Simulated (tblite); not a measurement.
**CH3GaOS (SMILES C1[O][GaH][S]1): IPEA1-xTB**

Aim: the energy change on altering one bond length of CH3GaOS at IPEA1-xTB, from 2 runs. 

The calculation is run with tblite 0.8.0.

32 further runs of the same task are left out: 32 set aside as unsound or not needed.

## Step 1: The molecule

The species is CH3GaOS (7 atoms), meant as a singlet with charge 0. As SMILES, `C1[O][GaH][S]1`. Geometry: a GFN2-xTB relaxation, a rough one for these elements and not checked as a minimum.

Bond lengths: C1–O2 1.393 Å, O2–Ga3 1.814 Å, C1–S4 1.864 Å, Ga3–S4 2.227 Å, C1–H5 1.093 Å, C1–H6 1.092 Å, Ga3–H7 1.552 Å. Some angles: C1–O2–Ga3 98.4°, O2–C1–S4 107.8°, O2–Ga3–S4 81.1°, C1–S4–Ga3 72.7°, O2–C1–H5 111.5°, O2–C1–H6 111.4°, S4–C1–H5 108.1°, S4–C1–H6 108.2°, O2–Ga3–H7 125.2°, S4–Ga3–H7 153.7°.

## Step 2: Energy and forces at IPEA1-xTB

File xtb_job.py:

```python
# IPEA1-xTB energy and gradient with ASE
import json
import numpy as np
from ase import Atoms
from ase.units import Bohr
from tblite.ase import TBLite
from ase.units import kcal, mol as mol_
from ase.units import Debye

mol = Atoms(["C", "O", "Ga", "S", "H", "H", "H"], positions=Bohr * np.array([
    [-0.897072, 1.646518, -0.046903],
    [0.678827, 0.516519, 1.734013],
    [1.309127, -2.406623, 0.058355],
    [-1.242382, -0.585834, -2.748796],
    [-0.086663, 3.403945, -0.767040],
    [-2.774099, 2.009232, 0.731589],
    [3.012261, -4.583739, 1.038782],
]))
start = mol.get_positions()

mol.calc = TBLite(
    method="IPEA1-xTB",
    multiplicity=1,
    accuracy=0.1,
    spin_polarization=1.0,
    verbosity=0,
)
print(f"Energy: {mol.get_potential_energy() / (kcal / mol_):.6f} kcal/mol")
print(f"Dipole: {np.linalg.norm(mol.get_dipole_moment()) / Debye:.4f} D")
for a, q in zip(mol, mol.get_charges()):
    print(f"{a.symbol}{a.index + 1} {q:+.4f}")
print("Forces (eV/angstrom):")
for a, F in zip(mol, mol.get_forces()):
    print(f"{a.symbol:<2} {F[0]:11.6f} {F[1]:11.6f} {F[2]:11.6f}")
json.dump(dict(energy=mol.get_potential_energy(), forces=mol.get_forces().tolist(), dipole=mol.get_dipole_moment().tolist(), charges=mol.get_charges().tolist(),
               symbols=mol.get_chemical_symbols(), start=start.tolist(), final=mol.positions.tolist()), open("results.json", "w"))
```

The run is started by

```sh
$ python xtb_job.py
```

Standard output:

```text
Energy: -8829.706631 kcal/mol
Dipole: 1.3767 D
C1 +0.0858
O2 -0.3292
Ga3 +0.2566
S4 -0.1575
H5 +0.0629
H6 +0.0630
H7 +0.0185
Forces (eV/angstrom):
C    -0.256041    0.807696    0.319257
O     0.021116   -0.792420   -0.769495
Ga    0.485062   -0.376308    0.546601
S     0.301162   -0.134977    0.388374
H    -0.080939    0.018065   -0.088558
H    -0.072330    0.034830   -0.104765
H    -0.398031    0.443115   -0.291414
```

Wall time 0.39 s (1 thread of Intel Xeon at 2.50GHz (Skylake/Cascade Lake), shared host).

## Step 3: The distorted shape at the same level

File job.py:

```python
"""IPEA1-xTB energy and gradient"""
import json
import numpy as np
from tblite.interface import Calculator

symbols = ["C", "O", "Ga", "S", "H", "H", "H"]
numbers = np.array([6, 8, 31, 16, 1, 1, 1])
positions = np.array([
    [0.319940, 0.717743, -0.354399],
    [1.153870, 0.119773, 0.588021],
    [1.487410, -1.427087, -0.298699],
    [0.137210, -0.463567, -1.784179],
    [0.748790, 1.647733, -0.735479],
    [-1.467990, 1.063240, 0.387140],
    [2.388670, -2.579167, 0.220121],
]) / 0.5291772

calc = Calculator("IPEA1-xTB", numbers, positions, charge=0, uhf=0)
calc.set("accuracy", 0.1)
calc.add("spin-polarization", 1.0)
wfn = calc.singlepoint()

print(f"total energy: {wfn.get('energy') * 2625.4996:.8f} kJ/mol")
eps = np.atleast_2d(wfn.get("orbital-energies")) * 27.211386
occ = np.atleast_2d(wfn.get("orbital-occupations"))
filled = occ.sum(axis=0) if eps.shape[0] == 1 else occ[0]
homo = np.nonzero(filled > 0.5)[0].max()
print("  MO   occupation   energy/eV")
for i in range(max(0, homo - 4), min(eps.shape[1], homo + 5)):
    print(f"{i + 1:4d} {filled[i]:10.4f} {eps[0, i]:12.4f}")
mu = wfn.get("dipole") * 2.541746
print(f"|mu|: {np.linalg.norm(mu):.4f} D, components " + " ".join(f"{c:.4f}" for c in mu))
q = wfn.get("charges")
g = wfn.get("gradient")
print("atom     charge      dE/dx        dE/dy        dE/dz   (Eh/bohr)")
for i, s in enumerate(symbols):
    print(f"{s:<2}{i + 1:<3} {q[i]:9.4f} {g[i, 0]:12.7f} {g[i, 1]:12.7f} {g[i, 2]:12.7f}")
print(f"gradient norm {np.linalg.norm(g):.6f} Eh/bohr")
out = {k: np.asarray(wfn.get(k)).tolist() for k in ("energy", "gradient", "charges", "dipole", "orbital-energies", "orbital-occupations")}
out.update(symbols=symbols, positions=(positions * 0.529177210903).tolist())
json.dump(out, open("results.json", "w"))
```

The run is started by

```sh
$ python job.py
```

Standard output:

```text
------------------------------------------------------------
  cycle        total energy    energy error   density error
------------------------------------------------------------
      1     -13.63507676175  -1.3708253E+01   3.0230966E-01
      2     -13.72700165020  -9.1924888E-02   2.3392129E-01
      3     -13.85006672596  -1.2306508E-01   1.2707767E-01
      4     -13.89495345411  -4.4886728E-02   7.5848548E-02
      5     -13.92220293016  -2.7249476E-02   1.2195899E-02
      6     -13.92397735375  -1.7744236E-03   1.5815547E-03
      7     -13.92398459371  -7.2399595E-06   6.6186558E-04
      8     -13.92398458076   1.2950883E-08   1.9032052E-04
      9     -13.92398489840  -3.1764285E-07   7.4156950E-05
     10     -13.92398493760  -3.9198490E-08   5.2842080E-06
     11     -13.92398493765  -5.1372240E-11   2.6699571E-06
     12     -13.92398493769  -4.2385651E-11   3.7417881E-07
------------------------------------------------------------

 total:                                   0.020 sec
total energy: -36557.41688431 kJ/mol
  MO   occupation   energy/eV
   7     1.0000     -15.3320
   8     1.0000     -13.0723
   9     1.0000     -12.4265
  10     1.0000     -12.1730
  11     1.0000     -11.5283
  12     0.0000      -8.3813
  13     0.0000      -7.0811
  14     0.0000      -5.5633
  15     0.0000      -5.4577
|mu|: 3.6390 D, components 2.9825 -2.0116 -0.5484
atom     charge      dE/dx        dE/dy        dE/dz   (Eh/bohr)
C 1      0.1123    0.0045193    0.0104693   -0.0350778
O 2     -0.3023    0.0414484   -0.0147867    0.0393646
Ga3      0.2586   -0.0091215    0.0106491   -0.0094043
S 4     -0.1279    0.0012350   -0.0076916   -0.0185937
H 5      0.0666    0.0203163   -0.0008005   -0.0090620
H 6     -0.0284   -0.0672239    0.0118611    0.0271973
H 7      0.0210    0.0088265   -0.0097009    0.0055759
gradient norm 0.107871 Eh/bohr
```

Wall time 0.35 s (1 thread of Intel Xeon at 2.50GHz (Skylake/Cascade Lake), shared host).

## Step 4: Results

At IPEA1-xTB:

| quantity | value |
| --- | --- |
| first shape: total energy | -14.07103 Eh |
| first shape: dipole moment | 1.38 D |
| first shape: largest force on an atom | 1.105 eV/Å |
| distorted shape: total energy | -13.92398 Eh |
| distorted shape: dipole moment | 3.64 D |
| distorted shape: HOMO energy | -11.53 eV |
| distorted shape: LUMO energy | -8.38 eV |
| distorted shape: HOMO–LUMO gap | 3.15 eV |
| distorted shape: largest force on an atom | 3.779 eV/Å |
| energy change with the C1–H6 bond stretched from 1.092 to 1.966 Å | 4.001 eV |

In words: With the C1–H6 bond stretched from 1.092 to 1.966 Å the energy rises by 4.00 eV (386 kJ/mol). The first shape isn't relaxed at this level, so the change isn't measured from a minimum. The largest force (first shape) is 1.10 eV/Å: the shape isn't a stationary point for this species at this level.
